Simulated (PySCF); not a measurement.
# C₃H₈BFO: core binding energies at several levels of theory, part 3 of 3

PySCF 2.14.0. Atoms count from 0. Earlier steps stand in the parts before.

### 9 Core-electron binding energies: SCAN, X2C

The job: settings as JSON, then the geometry in Å.

```
{"job": {"kind": "xps", "basis": "def2-TZVP"}, "charge": 0, "multiplicity": 1}
C     -2.085459     0.427598    -0.581317
C     -1.083835    -0.395277     0.202261
C     -1.328306    -1.888003     0.098115
O      0.216841    -0.105049    -0.315240
B      1.295823     0.061818     0.457224
F      1.206499    -0.041123     1.783857
H     -3.102707     0.267342    -0.194933
H     -1.850337     1.499203    -0.506829
H     -2.067142     0.144766    -1.644830
H     -1.115139    -0.098864     1.264503
H     -0.583169    -2.447390     0.682869
H     -2.326905    -2.144331     0.481735
H     -1.262950    -2.214622    -0.951056
H      2.360458     0.312616    -0.047976
```

With the program's defaults for keys left out, this is: delta-SCF UKS SCAN, def2-TZVP on the ionised atom, pcseg-1 elsewhere, spin-free X2C.

Output:

```text
ground state, core basis on atom 0 (C), 141 functions
  cycle   1  E = -319.06283313  |g| = 7.38e-01
  cycle   2  E = -318.87208744  |g| = 1.24e+00
  cycle   3  E = -319.16465058  |g| = 1.89e-01
  cycle   4  E = -319.17156978  |g| = 5.23e-02
  cycle   5  E = -319.17196993  |g| = 2.34e-02
  cycle   6  E = -319.17206353  |g| = 5.46e-03
  cycle   7  E = -319.17206967  |g| = 1.37e-03
  cycle   8  E = -319.17206934  |g| = 4.57e-04
  E(ground) = -319.17927944 Eh
hole in C 1s of atom 0
  cycle   1  E = -307.93054112  |g| = 1.47e+00
  cycle   2  E = -307.45872440  |g| = 1.56e+00
  cycle   3  E = -308.41779635  |g| = 3.49e-01
  cycle   4  E = -308.46338086  |g| = 1.27e-01
  cycle   5  E = -308.46900295  |g| = 4.30e-02
  cycle   6  E = -308.46961865  |g| = 1.62e-02
  cycle   7  E = -308.46972245  |g| = 5.01e-03
  cycle   8  E = -308.46973421  |g| = 2.46e-03
  cycle   9  E = -308.46973730  |g| = 1.02e-03
  cycle  10  E = -308.46973775  |g| = 3.79e-04
  E(ion) = -308.47564332 Eh   <S^2> = 0.7659   hole on atom = 1.000   binding energy = 291.261 eV
ground state, core basis on atom 1 (C), 141 functions
  cycle   1  E = -319.17611674  |g| = 2.25e-02
  cycle   2  E = -319.17608581  |g| = 2.38e-02
  cycle   3  E = -319.17623333  |g| = 3.42e-03
  cycle   4  E = -319.17623589  |g| = 1.35e-03
  cycle   5  E = -319.17623695  |g| = 7.05e-04
  cycle   6  E = -319.17623613  |g| = 1.53e-04
  E(ground) = -319.18286351 Eh
hole in C 1s of atom 1
  cycle   1  E = -307.86789323  |g| = 1.48e+00
  cycle   2  E = -306.28394561  |g| = 2.22e+00
  cycle   3  E = -308.30047672  |g| = 5.02e-01
  cycle   4  E = -308.37227015  |g| = 3.41e-01
  cycle   5  E = -308.40948457  |g| = 1.12e-01
  cycle   6  E = -308.41409306  |g| = 2.29e-02
  cycle   7  E = -308.41431968  |g| = 8.61e-03
  cycle   8  E = -308.41435480  |g| = 4.50e-03
  cycle   9  E = -308.41437062  |g| = 1.96e-03
  cycle  10  E = -308.41437328  |g| = 9.05e-04
  cycle  11  E = -308.41437461  |g| = 2.41e-04
  E(ion) = -308.41997264 Eh   <S^2> = 0.7727   hole on atom = 1.000   binding energy = 292.873 eV
ground state, core basis on atom 3 (O), 141 functions
  cycle   1  E = -319.19900708  |g| = 5.31e-02
  cycle   2  E = -319.19757130  |g| = 1.03e-01
  cycle   3  E = -319.19947178  |g| = 8.79e-03
  cycle   4  E = -319.19948295  |g| = 3.36e-03
  cycle   5  E = -319.19948689  |g| = 9.35e-04
  cycle   6  E = -319.19948608  |g| = 2.27e-04
  E(ground) = -319.20417661 Eh
hole in O 1s of atom 3
  cycle   1  E = -298.57717459  |g| = 2.14e+00
  cycle   2  E = -298.03002887  |g| = 2.05e+00
  cycle   3  E = -299.24875039  |g| = 5.98e-01
  cycle   4  E = -299.32785302  |g| = 3.76e-01
  cycle   5  E = -299.37208012  |g| = 8.16e-02
  cycle   6  E = -299.37422744  |g| = 2.32e-02
  cycle   7  E = -299.37446265  |g| = 4.61e-03
  cycle   8  E = -299.37447079  |g| = 1.68e-03
  cycle   9  E = -299.37447393  |g| = 4.90e-04
  E(ion) = -299.37971124 Eh   <S^2> = 0.7612   hole on atom = 1.000   binding energy = 539.451 eV
ground state, core basis on atom 4 (B), 141 functions
  cycle   1  E = -319.17310452  |g| = 8.63e-02
  cycle   2  E = -319.16985093  |g| = 1.57e-01
  cycle   3  E = -319.17436828  |g| = 1.39e-02
  cycle   4  E = -319.17440203  |g| = 5.40e-03
  cycle   5  E = -319.17440617  |g| = 1.23e-03
  cycle   6  E = -319.17440668  |g| = 1.86e-04
  E(ground) = -319.18246934 Eh
hole in B 1s of atom 4
  cycle   1  E = -311.51034300  |g| = 1.14e+00
  cycle   2  E = -309.88193562  |g| = 1.69e+00
  cycle   3  E = -311.68844548  |g| = 5.73e-01
  cycle   4  E = -311.85763718  |g| = 1.90e-01
  cycle   5  E = -311.87516685  |g| = 9.59e-02
  cycle   6  E = -311.87736056  |g| = 6.71e-02
  cycle   7  E = -311.87901136  |g| = 2.43e-02
  cycle   8  E = -311.87927118  |g| = 9.21e-03
  cycle   9  E = -311.87934457  |g| = 4.15e-03
  cycle  10  E = -311.87937934  |g| = 3.11e-03
  cycle  11  E = -311.87939149  |g| = 1.04e-03
  cycle  12  E = -311.87939205  |g| = 1.80e-04
  E(ion) = -311.88904642 Eh   <S^2> = 0.7927   hole on atom = 1.000   binding energy = 198.464 eV
ground state, core basis on atom 5 (F), 141 functions
  cycle   1  E = -319.21056985  |g| = 7.00e-02
  cycle   2  E = -319.20916662  |g| = 1.17e-01
  cycle   3  E = -319.21106062  |g| = 1.38e-02
  cycle   4  E = -319.21108461  |g| = 7.19e-03
  cycle   5  E = -319.21109352  |g| = 7.07e-04
  cycle   6  E = -319.21109444  |g| = 9.05e-05
  E(ground) = -319.22047111 Eh
hole in F 1s of atom 5
  cycle   1  E = -292.85866267  |g| = 2.46e+00
  cycle   2  E = -292.81426624  |g| = 1.86e+00
  cycle   3  E = -293.57243507  |g| = 6.01e-01
  cycle   4  E = -293.59735155  |g| = 5.37e-01
  cycle   5  E = -293.71065534  |g| = 4.20e-02
  cycle   6  E = -293.71129855  |g| = 1.26e-02
  cycle   7  E = -293.71137390  |g| = 4.30e-03
  cycle   8  E = -293.71138292  |g| = 1.54e-03
  cycle   9  E = -293.71138436  |g| = 3.53e-04
  E(ion) = -293.72829153 Eh   <S^2> = 0.7558   hole on atom = 1.000   binding energy = 693.678 eV
```

It took 40 s on 1 thread of Arm Neoverse V1, shared host; peak memory 0.55 GiB.

The holes in one table. −ε is the ground-state orbital energy:

```csv
hole,stands for,environment,ΔSCF (eV),−ε (eV),⟨S²⟩
C1s on C0,"C0, C2",methyl carbon,291.26,273.5,0.766
C1s on C1,C1,sp3 CH bonded to O,292.87,275.3,0.773
O1s on O3,O3,"oxygen bonded to C, B",539.45,517.1,0.761
B1s on B4,B4,"boron bonded to F, O, H",198.46,181.6,0.793
F1s on F5,F5,fluorine bonded to B,693.68,666.7,0.756
```

Each hole run stands for the others of its class of like atoms.

### 10 Core-electron binding energies: SCAN, non-relativistic

The job, as its differences from that of step 9:

```diff
@@ -1,2 +1,2 @@
-{"job": {"kind": "xps", "basis": "def2-TZVP"}, "charge": 0, "multiplicity": 1}
+{"job": {"kind": "xps", "x2c": false}, "charge": 0, "multiplicity": 1}
 C     -2.085459     0.427598    -0.581317
```

Method: delta-SCF UKS SCAN, pcX-2 on the ionised atom, pcseg-1 elsewhere, non-relativistic.

Output:

```text
ground state, core basis on atom 0 (C), 155 functions
  cycle   1  E = -318.88217441  |g| = 7.32e-01
  cycle   2  E = -318.69689607  |g| = 1.22e+00
  cycle   3  E = -318.98192064  |g| = 1.87e-01
  cycle   4  E = -318.98866619  |g| = 5.50e-02
  cycle   5  E = -318.98911175  |g| = 2.38e-02
  cycle   6  E = -318.98921012  |g| = 5.57e-03
  cycle   7  E = -318.98921702  |g| = 1.37e-03
  cycle   8  E = -318.98921668  |g| = 4.60e-04
  E(ground) = -318.99600607 Eh
hole in C 1s of atom 0
  cycle   1  E = -307.74976522  |g| = 1.50e+00
  cycle   2  E = -307.22921449  |g| = 1.72e+00
  cycle   3  E = -308.26830614  |g| = 3.08e-01
  cycle   4  E = -308.29843754  |g| = 1.29e-01
  cycle   5  E = -308.30362118  |g| = 5.56e-02
  cycle   6  E = -308.30461917  |g| = 1.68e-02
  cycle   7  E = -308.30471218  |g| = 8.00e-03
  cycle   8  E = -308.30473529  |g| = 2.94e-03
  cycle   9  E = -308.30473842  |g| = 1.02e-03
  cycle  10  E = -308.30474049  |g| = 5.30e-04
  cycle  11  E = -308.30474001  |g| = 1.11e-04
  E(ion) = -308.31061072 Eh   <S^2> = 0.7675   hole on atom = 1.000   binding energy = 290.764 eV
ground state, core basis on atom 1 (C), 155 functions
  cycle   1  E = -318.99300905  |g| = 4.23e-02
  cycle   2  E = -318.99298120  |g| = 2.23e-02
  cycle   3  E = -318.99305210  |g| = 1.50e-02
  cycle   4  E = -318.99310363  |g| = 4.42e-03
  cycle   5  E = -318.99310678  |g| = 8.46e-04
  cycle   6  E = -318.99310718  |g| = 1.14e-04
  E(ground) = -318.99935851 Eh
hole in C 1s of atom 1
  cycle   1  E = -307.68619092  |g| = 1.51e+00
  cycle   2  E = -306.01038962  |g| = 2.40e+00
  cycle   3  E = -308.15403834  |g| = 4.66e-01
  cycle   4  E = -308.20293485  |g| = 3.53e-01
  cycle   5  E = -308.24324739  |g| = 1.16e-01
  cycle   6  E = -308.24806937  |g| = 2.19e-02
  cycle   7  E = -308.24825779  |g| = 1.02e-02
  cycle   8  E = -308.24829820  |g| = 4.96e-03
  cycle   9  E = -308.24831494  |g| = 1.94e-03
  cycle  10  E = -308.24831832  |g| = 1.08e-03
  cycle  11  E = -308.24831807  |g| = 2.44e-04
  E(ion) = -308.25390070 Eh   <S^2> = 0.7742   hole on atom = 1.000   binding energy = 292.399 eV
ground state, core basis on atom 3 (O), 155 functions
  cycle   1  E = -319.01794244  |g| = 6.59e-02
  cycle   2  E = -319.01680594  |g| = 9.22e-02
  cycle   3  E = -319.01821827  |g| = 2.38e-02
  cycle   4  E = -319.01830597  |g| = 6.43e-03
  cycle   5  E = -319.01831337  |g| = 1.18e-03
  cycle   6  E = -319.01831274  |g| = 3.02e-04
  E(ground) = -319.02269816 Eh
hole in O 1s of atom 3
  cycle   1  E = -298.40991372  |g| = 2.22e+00
  cycle   2  E = -297.82224811  |g| = 2.29e+00
  cycle   3  E = -299.13803779  |g| = 5.31e-01
  cycle   4  E = -299.17661750  |g| = 4.04e-01
  cycle   5  E = -299.22876454  |g| = 7.77e-02
  cycle   6  E = -299.23061133  |g| = 2.55e-02
  cycle   7  E = -299.23089816  |g| = 5.51e-03
  cycle   8  E = -299.23091076  |g| = 1.63e-03
  cycle   9  E = -299.23091118  |g| = 5.60e-04
  cycle  10  E = -299.23091254  |g| = 2.87e-04
  E(ion) = -299.23545363 Eh   <S^2> = 0.7620   hole on atom = 1.000   binding energy = 538.438 eV
ground state, core basis on atom 4 (B), 155 functions
  cycle   1  E = -318.98756204  |g| = 9.78e-02
  cycle   2  E = -318.98377258  |g| = 1.70e-01
  cycle   3  E = -318.98904991  |g| = 1.70e-02
  cycle   4  E = -318.98908906  |g| = 1.08e-02
  cycle   5  E = -318.98910728  |g| = 2.30e-03
  cycle   6  E = -318.98910809  |g| = 2.42e-04
  E(ground) = -318.99750308 Eh
hole in B 1s of atom 4
  cycle   1  E = -311.32585799  |g| = 1.16e+00
  cycle   2  E = -309.59578872  |g| = 1.87e+00
  cycle   3  E = -311.54786907  |g| = 5.27e-01
  cycle   4  E = -311.68717011  |g| = 1.94e-01
  cycle   5  E = -311.70430499  |g| = 8.50e-02
  cycle   6  E = -311.70637109  |g| = 5.17e-02
  cycle   7  E = -311.70725868  |g| = 2.44e-02
  cycle   8  E = -311.70749876  |g| = 1.27e-02
  cycle   9  E = -311.70759197  |g| = 4.41e-03
  cycle  10  E = -311.70761623  |g| = 3.16e-03
  cycle  11  E = -311.70762645  |g| = 1.06e-03
  cycle  12  E = -311.70762711  |g| = 2.06e-04
  E(ion) = -311.71675848 Eh   <S^2> = 0.8031   hole on atom = 1.000   binding energy = 198.119 eV
ground state, core basis on atom 5 (F), 155 functions
  cycle   1  E = -319.02893799  |g| = 7.08e-02
  cycle   2  E = -319.02821690  |g| = 8.72e-02
  cycle   3  E = -319.02914805  |g| = 2.50e-02
  cycle   4  E = -319.02922385  |g| = 9.02e-03
  cycle   5  E = -319.02923808  |g| = 9.83e-04
  cycle   6  E = -319.02923638  |g| = 2.05e-04
  E(ground) = -319.03889362 Eh
hole in F 1s of atom 5
  cycle   1  E = -292.70211386  |g| = 2.57e+00
  cycle   2  E = -292.62771129  |g| = 2.13e+00
  cycle   3  E = -293.46152437  |g| = 5.60e-01
  cycle   4  E = -293.43765455  |g| = 5.97e-01
  cycle   5  E = -293.57882293  |g| = 3.87e-02
  cycle   6  E = -293.57940159  |g| = 1.31e-02
  cycle   7  E = -293.57947951  |g| = 4.84e-03
  cycle   8  E = -293.57949088  |g| = 1.52e-03
  cycle   9  E = -293.57949228  |g| = 4.07e-04
  E(ion) = -293.59636149 Eh   <S^2> = 0.7564   hole on atom = 1.000   binding energy = 692.327 eV
```

It took 41 s on 1 thread of Arm Neoverse V1, shared host; peak memory 0.55 GiB.

Binding energies by hole, beside the orbital energy of the ground state; the difference holds orbital relaxation and, for a density functional, its self-interaction error:

```csv
hole,stands for,environment,ΔSCF (eV),−ε (eV),⟨S²⟩
C1s on C0,"C0, C2",methyl carbon,290.76,273.5,0.768
C1s on C1,C1,sp3 CH bonded to O,292.40,275.4,0.774
O1s on O3,O3,"oxygen bonded to C, B",538.44,516.8,0.762
B1s on B4,B4,"boron bonded to F, O, H",198.12,181.6,0.803
F1s on F5,F5,fluorine bonded to B,692.33,666.1,0.756
```

Each hole run stands for the others of its class of like atoms.

### 11 What came out

This closing draws on all 3 parts.

```
                                          quantity                    value
                                       point group                       C1
              rotational constants (main isotopes)     6.06, 2.25, 1.98 GHz
                  C1s binding energies, SCAN/pcX-2  C1 292.50, C0 290.87 eV
                  O1s binding energies, SCAN/pcX-2             O3 538.82 eV
                  B1s binding energies, SCAN/pcX-2             B4 198.16 eV
                  F1s binding energies, SCAN/pcX-2             F5 692.97 eV
                 C1s binding energies, B3LYP/pcX-2  C1 292.57, C0 290.97 eV
                 O1s binding energies, B3LYP/pcX-2             O3 538.58 eV
                 B1s binding energies, B3LYP/pcX-2             B4 198.56 eV
                 F1s binding energies, B3LYP/pcX-2             F5 692.69 eV
                  C1s binding energies, PBE0/pcX-2  C1 292.05, C0 290.39 eV
                  O1s binding energies, PBE0/pcX-2             O3 538.11 eV
                  B1s binding energies, PBE0/pcX-2             B4 197.84 eV
                  F1s binding energies, PBE0/pcX-2             F5 692.07 eV
                   C1s binding energies, PBE/pcX-2  C1 291.61, C0 290.03 eV
                   O1s binding energies, PBE/pcX-2             O3 537.84 eV
                   B1s binding energies, PBE/pcX-2             B4 197.19 eV
                   F1s binding energies, PBE/pcX-2             F5 691.78 eV
                    C1s binding energies, HF/pcX-2  C1 292.40, C0 290.72 eV
                    O1s binding energies, HF/pcX-2             O3 538.01 eV
                    B1s binding energies, HF/pcX-2             B4 198.79 eV
                    F1s binding energies, HF/pcX-2             F5 692.25 eV
                  C1s binding energies, SCAN/pcX-1  C1 292.50, C0 290.87 eV
                  O1s binding energies, SCAN/pcX-1             O3 538.92 eV
                  B1s binding energies, SCAN/pcX-1             B4 198.20 eV
                  F1s binding energies, SCAN/pcX-1             F5 693.17 eV
              C1s binding energies, SCAN/def2-TZVP  C1 292.87, C0 291.26 eV
              O1s binding energies, SCAN/def2-TZVP             O3 539.45 eV
              B1s binding energies, SCAN/def2-TZVP             B4 198.46 eV
              F1s binding energies, SCAN/def2-TZVP             F5 693.68 eV
C1s binding energies, SCAN/pcX-2, non-relativistic  C1 292.40, C0 290.76 eV
O1s binding energies, SCAN/pcX-2, non-relativistic             O3 538.44 eV
B1s binding energies, SCAN/pcX-2, non-relativistic             B4 198.12 eV
F1s binding energies, SCAN/pcX-2, non-relativistic             F5 692.33 eV
```

In words: Single values in the summary come from the first sound run of each kind (SCAN/pcX-2), which need not be the best level. The start of the PBE0/def2-SVP relaxation was shaken at random by about 0.01 Å, so part of the energy gained, and of the first lengths quoted, undoes that. Over 9 steps the energy fell by 0.224 eV; of the close pairs, O3–B4 changed most, 1.281 to 1.337 Å. At SCAN/pcX-2: C1 (sp3 CH bonded to O) binds its C1s electron 1.63 eV more tightly than C0 (methyl carbon). At B3LYP/pcX-2: The C1s levels kept as sound span 1.59 eV, from C0 (methyl carbon) up to C1 (sp3 CH bonded to O). At PBE0/pcX-2: C1 (sp3 CH bonded to O) binds its C1s electron 1.66 eV more tightly than C0 (methyl carbon). At PBE/pcX-2: The C1s levels kept as sound span 1.58 eV, from C0 (methyl carbon) up to C1 (sp3 CH bonded to O). At HF/pcX-2: C1 (sp3 CH bonded to O) binds its C1s electron 1.68 eV more tightly than C0 (methyl carbon). At SCAN/def2-TZVP: C1 (sp3 CH bonded to O) binds its C1s electron 1.61 eV more tightly than C0 (methyl carbon). At SCAN/pcX-2, non-relativistic: The C1s levels kept as sound span 1.63 eV, from C0 (methyl carbon) up to C1 (sp3 CH bonded to O).
